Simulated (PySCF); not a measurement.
# CH4F2NSi (SMILES [CH2][Si](N)(F)F) at 4 levels

We compute a comparison of 4 runs (UHF/STO-3G, UHF/def2-SVP, UHF/6-31+G*, U-wB97X/6-311+G**) of CH4F2NSi. 

The calculation is run with PySCF 2.14.0.

**1. Starting point**

The species is CH4F2NSi (9 atoms), meant as a doublet with charge 0. SMILES: `[CH2][Si](N)(F)F`. The shape is that of a PBE0-D4/def2-TZVP optimisation. This is one conformer, not always the lowest.

Bond lengths: C1–Si2 1.823 Å, Si2–N3 1.688 Å, Si2–F4 1.594 Å, Si2–F5 1.591 Å, C1–H6 1.085 Å, C1–H7 1.085 Å, N3–H8 1.006 Å, N3–H9 1.007 Å. Some angles: C1–Si2–N3 112.1°, C1–Si2–F4 106.9°, C1–Si2–F5 113.0°, N3–Si2–F4 114.7°, N3–Si2–F5 105.8°, F4–Si2–F5 104.2°, Si2–C1–H6 122.3°, Si2–C1–H7 122.4°, Si2–N3–H8 121.8°, Si2–N3–H9 121.2°.

**2. Energy and forces at UHF/STO-3G (run 1)**

Contents of input.py:

```python
import pyscf.grad
from pyscf import gto

molecule = gto.M(
    atom=[
    ('C', (-0.763100, 1.160900, -0.667300)),
    ('Si', (0.513100, -0.062600, -0.222300)),
    ('N', (0.040900, -1.027100, 1.079700)),
    ('F', (0.867500, -0.865400, -1.552600)),
    ('F', (1.891100, 0.605000, 0.209000)),
    ('H', (-1.341000, 1.694200, 0.079700)),
    ('H', (-0.975600, 1.430100, -1.696400)),
    ('H', (-0.863600, -1.465700, 1.112900)),
    ('H', (0.719500, -1.515700, 1.640200)),
],
    basis='sto-3g',
    spin=1,
    max_memory=1860,
    charge=0,
    verbose=4,
)

mf = molecule.UHF()
mf.conv_tol = 1e-10
mf.kernel()
if not mf.converged:
    mf = mf.newton().run(mf.mo_coeff, mf.mo_occ)

etot = mf.e_tot
print('E = %.10f Eh' % etot)
grad = mf.Gradients().kernel()
mf.analyze()
```

The run is started by

```
$ OMP_NUM_THREADS=1 python input.py
```

Output:

```text
PySCF version 2.14.0

[... 89 lines left out ...]
converged SCF energy = -575.178257809619  <S^2> = 0.76516148  2S+1 = 2.0151044
[... 14 lines left out ...]
Nuclear Repulsion Energy =             250.669711560674017
[... 1 line left out ...]
Two-electron Energy =                  476.867699453616638
[... 1 line left out ...]
DFT Exchange-Correlation Energy =      -54.643334357211756
[... 4 lines left out ...]
MO #2   energy= -25.8219178954499  | -25.8213512668579  occ= 1 | 1
[... 2 lines left out ...]
MO #33  energy= 0.823030460365617  | 0.841504382749778  occ= 0 | 0
[... 61 lines left out ...]
Dipole moment(X, Y, Z, Debye): -1.33431, -0.53708,  0.52594
```

It took 1.8 s on 1 thread of Arm Neoverse V1, shared host; peak memory 0.12 GiB.

**3. Energy and forces at UHF/def2-SVP (run 2)**

Contents of calc.py:

```python
import pyscf.grad
from pyscf import gto, scf

mol = gto.M(
    atom=[
    ('C', (-0.763100, 1.160900, -0.667300)),
    ('Si', (0.513100, -0.062600, -0.222300)),
    ('N', (0.040900, -1.027100, 1.079700)),
    ('F', (0.867500, -0.865400, -1.552600)),
    ('F', (1.891100, 0.605000, 0.209000)),
    ('H', (-1.341000, 1.694200, 0.079700)),
    ('H', (-0.975600, 1.430100, -1.696400)),
    ('H', (-0.863600, -1.465700, 1.112900)),
    ('H', (0.719500, -1.515700, 1.640200)),
],
    spin=1,
    max_memory=1860,
    verbose=4,
    basis='def2-svp',
)

mf = scf.UHF(mol)
mf.conv_tol = 1e-10
mf.kernel()
if not mf.converged:
    mf = mf.newton().run(mf.mo_coeff, mf.mo_occ)

e_final = mf.e_tot
print('E(%s) = %.9f' % ('HF', e_final))
grad = mf.Gradients().kernel()
dip = mf.dip_moment()
pop, q = mf.mulliken_pop()
```

The run is started by

```
$ OMP_NUM_THREADS=1 python calc.py
```

Output:

```text
PySCF version 2.14.0

[... 97 lines left out ...]
converged SCF energy = -582.268882955949  <S^2> = 0.75883318  2S+1 = 2.0088138
[... 12 lines left out ...]
Dipole moment(X, Y, Z, Debye): -2.42523, -0.61236,  1.29421
[... 11 lines left out ...]
charge of  8H =      0.16177  (     0.41987      0.41836 )
```

It took 8.1 s on 1 thread of Arm Neoverse V1, shared host; peak memory 0.19 GiB.

Run 3 isn't shown in full; the table further down has it.

**4. Energy and forces at U-wB97X/6-311+G(d,p) (run 4)**

Contents of input.py:

```python
import pyscf.grad
from pyscf import gto, dft

mol = gto.Mole()
mol.atom = '''
C     -1.442050     2.193783    -1.261014
Si     0.969618    -0.118297    -0.420086
N      0.077290    -1.940938     2.040337
F      1.639337    -1.635369    -2.933989
F      3.573661     1.143284     0.394953
H     -2.534123     3.201574     0.150611
H     -1.843617     2.702497    -3.205731
H     -1.631967    -2.769772     2.103076
H      1.359658    -2.864258     3.099529
'''
mol.verbose = 3
mol.unit = 'bohr'
mol.max_memory = 1860
mol.charge = 0
mol.basis = '6-311+g**'
mol.spin = 1
mol.build()

myscf = dft.UKS(mol, xc='wb97x')
myscf.grids.level = 5
myscf.conv_tol = 1e-10
myscf.kernel()
if not myscf.converged:
    myscf = myscf.newton().run(myscf.mo_coeff, myscf.mo_occ)

energy = myscf.e_tot
print('E = %.10f Eh' % energy)
grad = myscf.Gradients().kernel()
dip = myscf.dip_moment()
pop, q = myscf.mulliken_pop()
```

The run is started by

```
$ OMP_NUM_THREADS=1 python input.py
```

Output:

```text
converged SCF energy = -584.583119562845  <S^2> = 0.75338407  2S+1 = 2.0033812
E = -584.5831195628 Eh
--------------- UKS gradients ---------------
         x                y                z
0 C     0.0001726037    -0.0001971434     0.0008556113
1 Si     0.0178381990    -0.0047623015    -0.0069341916
2 N    -0.0000352504     0.0024854060    -0.0018922721
3 F    -0.0039965730     0.0089313846     0.0142079489
4 F    -0.0150581389    -0.0070303145    -0.0044712708
5 H     0.0002891160    -0.0002879450    -0.0008216015
6 H    -0.0000283375    -0.0002191281     0.0007455168
7 H     0.0014527265     0.0005699887    -0.0005689939
8 H    -0.0006480130     0.0006860525    -0.0012039060
----------------------------------------------
Dipole moment(X, Y, Z, Debye): -2.42935, -0.47272,  1.22531
 ** Mulliken pop       alpha | beta **
pop of  0 C 1s        0.55333 | 0.55373
pop of  0 C 2s        0.44122 | 0.44140
pop of  0 C 3s        0.39213 | 0.35728
pop of  0 C 4s        0.34051 | 0.33172
pop of  0 C 5s        0.01797 | -0.00432
pop of  0 C 2px       0.13653 | 0.05830
pop of  0 C 2py       0.13809 | 0.05388
pop of  0 C 2pz       0.11474 | 0.10897
pop of  0 C 3px       0.33348 | 0.13942
pop of  0 C 3py       0.33647 | 0.12870
pop of  0 C 3pz       0.27594 | 0.24842
pop of  0 C 4px       0.26978 | 0.09551
pop of  0 C 4py       0.27149 | 0.08861
pop of  0 C 4pz       0.19161 | 0.18874
pop of  0 C 5px       0.01483 | 0.00612
pop of  0 C 5py       0.01645 | 0.00699
[... 119 lines of this table left out ...]
pop of  7 H 2pz       0.00593 | 0.00595
pop of  8 H 1s        0.13493 | 0.13412
pop of  8 H 2s        0.19335 | 0.19185
pop of  8 H 3s        0.00952 | 0.00877
pop of  8 H 2px       0.00703 | 0.00703
pop of  8 H 2py       0.00698 | 0.00697
pop of  8 H 2pz       0.00771 | 0.00771
In total            25.00000 | 24.00000
 ** Mulliken atomic charges   ( Nelec_alpha | Nelec_beta ) **
charge of  0C =     -0.67986  (     3.85932      2.82053 )
charge of  1Si =      1.33875  (     6.34563      6.31562 )
charge of  2N =     -0.90803  (     3.95118      3.95685 )
charge of  3F =     -0.33327  (     4.66618      4.66709 )
charge of  4F =     -0.36148  (     4.68298      4.67850 )
charge of  5H =      0.18833  (     0.38855      0.42312 )
charge of  6H =      0.19310  (     0.38596      0.42093 )
charge of  7H =      0.27842  (     0.36067      0.36091 )
charge of  8H =      0.28403  (     0.35952      0.35645 )
```

It took 3.2 min on 1 thread of Arm Neoverse V1, shared host; peak memory 1.6 GiB.

**5. The series**

```csv
run,level,integration grid,energy (Eh),dipole moment (D),HOMO energy (eV),LUMO energy (eV),wall time
1,UHF/STO-3G,–,-575.178258,1.53,-8.88,7.79,1.8 s
2,UHF/def2-SVP,–,-582.268883,2.82,-11.31,2.09,8.1 s
3,UHF/6-31+G* (spherical functions),–,-582.590917,2.74,-11.28,1.18,16 s
4,U-wB97X/6-311+G**,5,-584.583120,2.76,-10.09,-1.01,3.2 min
```

**6. Outcome**

```
                                 quantity          value
                      run 4: total energy  -584.58312 Eh
                     run 4: dipole moment         2.76 D
run 4: HOMO energy (highest over α and β)      -10.09 eV
 run 4: LUMO energy (lowest over α and β)       -1.01 eV
                              run 4: ⟨S²⟩          0.753
          run 4: largest force on an atom     1.014 eV/Å
```

**Reading.** The dipole moment (its size) runs from 1.53 D (UHF/STO-3G) to 2.82 D (UHF/def2-SVP). In run 1 the basis is minimal, so the values are rough. All runs together took 3.7 min, the longest 3.2 min.
